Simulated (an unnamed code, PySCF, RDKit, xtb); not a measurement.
# Solving SiNH2ClOF, step by step, part 2 of 2

Task: start from the formula SiNH2ClOF (odd number of electrons), draw up candidate structures, narrow them down in stages, and characterise the one that lies lowest at 298.15 K.

xtb, the unnamed code and PySCF; isolated molecules.

### Step 12. Putting it together

Energies in kcal/mol from c703a; G adds the thermal terms to the CCSD(T)/def2-SVP + MP2/def2-TZVPP - MP2/def2-SVP energy. The columns left of the relaxed level are at the tight-binding geometries.

| label | SMILES | spin | GFN2-xTB | HF/STO-3G | r2SCAN-D4/def2-SVP | PBE-D3(BJ)/def2-SVP | HF/def2-SVP | MP2/def2-SVP | CCSD(T)/def2-SVP + MP2/def2-TZVPP - MP2/def2-SVP | G | share at equilibrium | T1 |
| --- | --- | --- | --- | --- | --- | --- | --- | --- | --- | --- | --- | --- |
| c703a | [NH][Si@](O)(F)Cl | doublet | 0.0 | 0.0 | 0.0 | 0.0 | 0.0 | 0.0 | 0.0 | 0.0 | 64.4 % | 0.012 |
| c703b | [NH][Si@](O)(F)Cl | doublet | 0.8 | 0.5 | 0.3 | 0.5 | 0.2 | 0.2 | 0.5 | 0.4 | 35.6 % | 0.012 |
| c863b | N[Si@]([O])(F)Cl | doublet | -4.0 | 50.3 | 22.0 | -2.4 | 7.8 | 12.2 | 8.6 | 9.9 | < 0.1 % | 0.029 |

Lowest found: c703a, `[NH][Si@](O)(F)Cl`, a doublet of point group C1. Bond lengths: Cl1–Si5 2.067 Å, F2–Si5 1.624 Å, N3–Si5 1.743 Å, O4–Si5 1.652 Å, N3–H6 1.038 Å, O4–H7 0.974 Å. Angles: Cl1–Si5–F2 107.5°, Cl1–Si5–N3 104.2°, Cl1–Si5–O4 113.0°, F2–Si5–N3 116.6°, F2–Si5–O4 105.2°, N3–Si5–O4 110.5°, Si5–N3–H6 114.4°, Si5–O4–H7 114.6°.

```xyz
7

Cl    0.4842   -1.4749   -0.8885
F    -1.8369    0.1094   -1.9049
N    -0.9525    0.5825    0.7790
O     0.2879    1.5636   -1.5195
Si   -0.5758    0.2991   -0.8987
H    -1.8817    0.2285    1.0756
H     0.9266    1.9608   -0.9012
```

### Step 13. Density, orbitals and dipole (PBE0/def2-TZVPD)

input.yaml

```yaml
crystal:
  periodic: [false, false, false]
  atoms:
    - {symbol: Cl, position_ang: [0.484243, -1.474927, -0.888517]}
    - {symbol: F, position_ang: [-1.836888, 0.109392, -1.904861]}
    - {symbol: "N", position_ang: [-0.952453, 0.582484, 0.778969]}
    - {symbol: O, position_ang: [0.287916, 1.563572, -1.519511]}
    - {symbol: Si, position_ang: [-0.575801, 0.299133, -0.898720]}
    - {symbol: H, position_ang: [-1.881687, 0.228499, 1.075633]}
    - {symbol: H, position_ang: [0.926638, 1.960803, -0.901230]}
basis:
  gaussian: {orbitals: def2-TZVPD}
output: {forces: true, orbitals: {seedname: orbitals}}
hamiltonian: {xc: pbe0}
magnetization: {spin_polarized: true, initial_magnetization: 1}
```

Launch:

```sh
$ dft run input.yaml --threads 2 --pin off --max-ram 4350MiB --events-out events.jsonl --progress --plain --runs-dir runs
```

Standard output, shortened:

```text
Warning: RAYON_NUM_THREADS=2 ignored (pool sized by the plan → 2); use --threads N
Functional definition: PBE0
  name "PBE0"
[...]
1266 factors; their error is unknown
[...]
mean field -26679.87329292 eV, -980.4672592471 hartree, gradient 3.4e-5 eV, S^2 0.754048; 2 other end points of the search recorded, 0 dependent functions left out
[...]
reference -26679.87334206 eV, -980.4672610531 hartree; 29, 28 occupied and 195, 196 virtual orbitals, 1266 factors
Total energy: -26679.87334206 eV, -980.4672610531 hartree
Atom 0 at     0.484243    -1.474927    -0.888517 Å, force    -0.342097     0.556061    -0.037073 eV/Å
Atom 1 at    -1.836888     0.109392    -1.904861 Å, force     1.111131     0.190843     0.937394 eV/Å
Atom 2 at    -0.952453     0.582484     0.778969 Å, force    -0.557082    -0.240477    -0.277467 eV/Å
Atom 3 at     0.287916     1.563572    -1.519511 Å, force    -0.207207    -0.618643     0.871194 eV/Å
Atom 4 at    -0.575801     0.299133    -0.898720 Å, force    -0.158137     0.157804    -0.909077 eV/Å
Atom 5 at    -1.881687     0.228499     1.075633 Å, force     0.561840     0.206066    -0.151770 eV/Å
Atom 6 at     0.926638     1.960803    -0.901230 Å, force    -0.408449    -0.251655    -0.433202 eV/Å
Dipole moment:     0.007353     0.131096     0.330114 e Å
```

It took 24 s on 2 threads of Arm Neoverse N1, shared host; peak memory 0.77 GiB.

### Step 14. Frequencies after a tight-binding relaxation (GFN2-xTB)

start.xyz

```xyz
7
c703a
Cl     0.484243    -1.474927    -0.888517
F     -1.836888     0.109392    -1.904861
N     -0.952453     0.582484     0.778969
O      0.287916     1.563572    -1.519511
Si    -0.575801     0.299133    -0.898720
H     -1.881687     0.228499     1.075633
H      0.926638     1.960803    -0.901230
```

Launch:

```sh
$ xtb start.xyz --gfn 2 --ohess tight --uhf 1
```

Standard output, shortened:

```text
* xtb version 6.7.1
[...]
          :  # basis functions                  34          :
[...]
          :  # electrons                        31          :
[...]
          :  Hamiltonian                  GFN2-xTB          :
[...]
          :  net charge                          0          :
          :  unpaired electrons                  1          :
[...]
   *** convergence criteria satisfied after 19 iterations ***
[...]
   *** GEOMETRY OPTIMIZATION CONVERGED AFTER 12 ITERATIONS ***
[...]
   *** convergence criteria satisfied after 3 iterations ***
[...]
         ::                     SUMMARY                     ::
         :::::::::::::::::::::::::::::::::::::::::::::::::::::
         :: total energy             -19.089003206463 Eh    ::
         :: gradient norm              0.000261103641 Eh/a0 ::
         :: HOMO-LUMO gap              8.120021998789 eV    ::
         ::.................................................::
         :: SCC energy               -19.183218309020 Eh    ::
         :: -> isotropic ES            0.059872822448 Eh    ::
         :: -> anisotropic ES         -0.001040952119 Eh    ::
         :: -> anisotropic XC          0.001590289321 Eh    ::
         :: -> dispersion             -0.004602512958 Eh    ::
         :: repulsion energy           0.094215102557 Eh    ::
         :: add. restraining           0.000000000000 Eh    ::
         :: total charge               0.000000000079 e     ::
         :::::::::::::::::::::::::::::::::::::::::::::::::::::
[...]
        16        1.1783           -0.4273886             -11.6298 (HOMO)
        17                         -0.1289830              -3.5098 (LUMO)
[...]
     #   Z          covCN         q      C6AA      α(0)
     1  17          0.804    -0.156   103.928    15.595
     2   9          0.705    -0.240    11.667     4.033
     3   7          1.683    -0.326    29.140     7.975
     4   8          1.576    -0.425    21.384     6.240
     5  14          3.104     0.629   151.920    26.537
     6   1          0.861     0.192     1.147     1.677
     7   1          0.811     0.327     0.645     1.261
[...]
          | TOTAL ENERGY              -19.089003206504 Eh   |
          | TOTAL ENTHALPY            -19.050235730055 Eh   |
          | TOTAL FREE ENERGY         -19.089771049120 Eh   |
          | GRADIENT NORM               0.000261077400 Eh/α |
[...]
```

Hardware: 2 threads of Arm Neoverse N1, shared host.

### Step 15. The cation at the same geometry (PBE0/def2-TZVPD)

input.yaml

```yaml
crystal:
  periodic: [false, false, false]
  atoms:
    - {symbol: Cl, position_ang: [0.484243, -1.474927, -0.888517]}
    - {symbol: F, position_ang: [-1.836888, 0.109392, -1.904861]}
    - {symbol: N, position_ang: [-0.952453, 0.582484, 0.778969]}
    - {symbol: O, position_ang: [0.287916, 1.563572, -1.519511]}
    - {symbol: Si, position_ang: [-0.575801, 0.299133, -0.898720]}
    - {symbol: H, position_ang: [-1.881687, 0.228499, 1.075633]}
    - {symbol: H, position_ang: [0.926638, 1.960803, -0.901230]}
basis:
  gaussian: {orbitals: def2-TZVPD}
total_charge: 1
hamiltonian: {xc: pbe0}
```

Launch:

```sh
$ dft run input.yaml --threads 2 --pin off --max-ram 4350MiB --events-out events.jsonl --progress --plain --runs-dir runs
```

Standard output:

```text
Warning: RAYON_NUM_THREADS=2 ignored (pool sized by the plan → 2); use --threads N
[... 2 set-up lines as earlier in the session ...]
  parameter a = 0.25
  parameter kappa = 0.804
  parameter beta = 0.06672455060314922
  exchange = (1 - a)*pbe_x(kappa = kappa, mu = beta*pi^2/3) + a*exact_x
  correlation = pbe_c(beta = beta)
1266 factors; their error is unknown
mean field evaluation 1: about -26637.2969 eV, gradient 1.2e2 eV
mean field evaluation 2: about -26346.7849 eV, gradient 3.4e2 eV
mean field evaluation 4: about -26630.0000 eV, gradient 1.1e2 eV
mean field evaluation 8: about -26667.9476 eV, gradient 1.9e0 eV
mean field evaluation 16: about -26668.0070 eV, gradient 1.1e-2 eV
mean field -26668.00700234 eV, -980.0311811118 hartree, gradient 2.4e-5 eV, S^2 0.000000; 0 other end points of the search recorded, 0 dependent functions left out
reference -26668.00704686 eV, -980.0311827476 hartree; 28, 28 occupied and 196, 196 virtual orbitals, 1266 factors
Total energy: -26668.00704686 eV, -980.0311827476 hartree
```

Wall time 9 s (2 threads of Arm Neoverse N1, shared host).

Difference from the parent: 11.87 eV. Only this spin of the product was run; a higher spin can lie lower.

### Step 16. The anion at the same geometry (PBE0/def2-TZVPD)

input.yaml, as its differences from that of step 15:

```diff
@@ -1 +1,4 @@
+basis:
+  gaussian:
+    orbitals: def2-TZVPD
 crystal:
@@ -10,5 +13,6 @@
     - {symbol: H, position_ang: [0.926638, 1.960803, -0.901230]}
-basis:
-  gaussian: {orbitals: def2-TZVPD}
-total_charge: 1
-hamiltonian: {xc: pbe0}
+total_charge: -1
+hamiltonian:
+  xc: pbe0
+scf:
+  lower_state_search: "off"
```

Launch:

```sh
$ dft run input.yaml --threads 2 --pin off --max-ram 4350MiB --events-out events.jsonl --progress --plain --runs-dir runs
```

Standard output, shortened:

```text
Warning: RAYON_NUM_THREADS=2 ignored (pool sized by the plan → 2); use --threads N
[... 2 set-up lines as earlier in the session ...]
[...]
1266 factors; their error is unknown
[...]
mean field -26682.10266344 eV, -980.5491871026 hartree, gradient 5.0e-6 eV, S^2 0.000000; 0 other end points of the search recorded, 0 dependent functions left out
reference -26682.10270774 eV, -980.5491887308 hartree; 29, 29 occupied and 195, 195 virtual orbitals, 1266 factors
Total energy: -26682.10270774 eV, -980.5491887308 hartree
Checks for a lower state left out: stability, starts, cluster_reference, orbital_swaps, neighbouring_geometries, increment
```

Wall time 4.8 s (2 threads of Arm Neoverse N1, shared host).

Parent less the species with the added electron: 2.23 eV.

### Step 17. The quartet at the same geometry (PBE0/def2-TZVPD)

input.yaml, as its differences from that of step 16:

```diff
@@ -1,4 +1 @@
-basis:
-  gaussian:
-    orbitals: def2-TZVPD
 crystal:
@@ -13,6 +10,5 @@
     - {symbol: H, position_ang: [0.926638, 1.960803, -0.901230]}
-total_charge: -1
-hamiltonian:
-  xc: pbe0
-scf:
-  lower_state_search: "off"
+basis:
+  gaussian: {orbitals: def2-TZVPD}
+hamiltonian: {xc: pbe0}
+magnetization: {spin_polarized: true, initial_magnetization: 3}
```

Launch:

```sh
$ dft run input.yaml --threads 2 --pin off --max-ram 4350MiB --events-out events.jsonl --progress --plain --runs-dir runs
```

Standard output, shortened:

```text
Warning: RAYON_NUM_THREADS=2 ignored (pool sized by the plan → 2); use --threads N
[... 7 set-up lines as earlier in the session ...]
1266 factors; their error is unknown
mean field evaluation 1: about -26647.5987 eV, gradient 7.0e1 eV
mean field evaluation 2: about -26329.7806 eV, gradient 2.4e2 eV
mean field evaluation 4: about -26652.4418 eV, gradient 6.3e1 eV
mean field evaluation 8: about -26672.7427 eV, gradient 2.0e0 eV
mean field evaluation 16: about -26672.8626 eV, gradient 2.6e-2 eV
mean field evaluation 32: about -26672.8418 eV, gradient 1.4e0 eV
mean field -26672.86259755 eV, -980.2096209445 hartree, gradient 3.2e-5 eV, S^2 3.757984; 4 other end points of the search recorded, 0 dependent functions left out
reference -26672.86263908 eV, -980.2096224704 hartree; 30, 27 occupied and 194, 197 virtual orbitals, 1266 factors
Total energy: -26672.86263908 eV, -980.2096224704 hartree
```

Wall time 32 s (2 threads of Arm Neoverse N1, shared host); peak memory 0.79 GiB.

It lies 7.01 eV above the doublet.

### Step 18. Stability of the SCF solution (PBE0/def2-SVP)

input.xyz

```xyz
7
ClFH2NOSi
Cl     0.484243    -1.474927    -0.888517
F     -1.836888     0.109392    -1.904861
N     -0.952453     0.582484     0.778969
O      0.287916     1.563572    -1.519511
Si    -0.575801     0.299133    -0.898720
H     -1.881687     0.228499     1.075633
H      0.926638     1.960803    -0.901230
```

calc.py

```python
# [NH][Si@](O)(F)Cl
from pyscf import gto, dft

mol = gto.M(
    atom='input.xyz',
    basis='def2-svp',
    max_memory=3100,
    verbose=3,
    spin=1,
)

mf = dft.UKS(mol, xc='pbe0')
mf = mf.density_fit(auxbasis='def2-universal-jkfit')
mf.grids.level = 3
mf.max_cycle = 100
mf.kernel()
if not mf.converged:
    mf = mf.newton().run(mf.mo_coeff, mf.mo_occ)

etot = mf.e_tot
print('Final energy', etot)
mo_i, mo_e, stable_i, stable_e = mf.stability(internal=True, external=True, return_status=True)
print('stable: internal', stable_i, 'external', stable_e)
```

Launch:

```sh
$ OMP_NUM_THREADS=2 python calc.py
```

Standard output:

```text
WARN: HOMO -0.287711319470392 >= LUMO -0.287711319470394

converged SCF energy = -979.902297754111  <S^2> = 0.75332042  2S+1 = 2.0033177
Final energy -979.9022977541111
<class 'pyscf.df.df_jk.DFUKS'> wavefunction is stable in the internal stability analysis
<class 'pyscf.df.df_jk.DFUKS'> wavefunction is stable in the real -> complex stability analysis
<class 'pyscf.df.df_jk.DFUKS'> wavefunction has an UHF/UKS -> GHF/GKS instability
stable: internal True external False
```

Hardware: 2 threads of Arm Neoverse N1, shared host.

The stability test raises a flag; for an open shell a flag towards a general spinor solution can be the free rotation of the spin.

### Step 19. What came out

This closing draws on all 2 parts.

```
                                                      quantity                                                                    value
                                        lowest structure found                                           [NH][Si@](O)(F)Cl, doublet, C1
                                                 next finalist                     [NH][Si@](O)(F)Cl, doublet, 0.3 kcal/mol higher in G
                     share at equilibrium, among the finalists                                                                   64.4 %
                                                        funnel  26 starts, 18 minima at GFN2-xTB, 5 screening runs, 3 relaxed, 3 ranked
harmonic wavenumbers, lowest and highest (PBE-D3(BJ)/def2-SVP)                                                        148 and 3767 cm⁻¹
                           rotational constants, same geometry                                            0.1278, 0.08014, 0.07772 cm⁻¹
                               dipole moment (PBE0/def2-TZVPD)                                                                   1.71 D
          HOMO energy (highest over α and β) (PBE0/def2-TZVPD)                                                                 -9.04 eV
           LUMO energy (lowest over α and β) (PBE0/def2-TZVPD)                                                                 -4.20 eV
            vertical ionisation energy (to the singlet cation)                                                                 11.87 eV
                                    vertical electron affinity                                                                  2.23 eV
                                 vertical quartet less doublet                                                                 +7.01 eV
```

In words: `[NH][Si@](O)(F)Cl` comes out lowest. The next finalist is drawn with the same bonds. At 0.3 kcal/mol the two aren't resolved. HF/STO-3G, r2SCAN-D4/def2-SVP, HF/def2-SVP and MP2/def2-SVP already put its bonding pattern lowest among the structures in one piece; GFN2-xTB and PBE-D3(BJ)/def2-SVP favour the doublet [NH2][Si]([O])([F])[Cl] ‡. The stability test raises a flag; for an open shell a flag towards a general spinor solution can be the free rotation of the spin. Lowest found is not proven lowest: the search is finite, and each finalist counts with one conformer. Patterns outside the rules of the enumeration were met only by chance.

‡ marks the bonded skeleton alone, with all bonds drawn single: no Lewis structure was assigned that passes a check against the bond lengths.
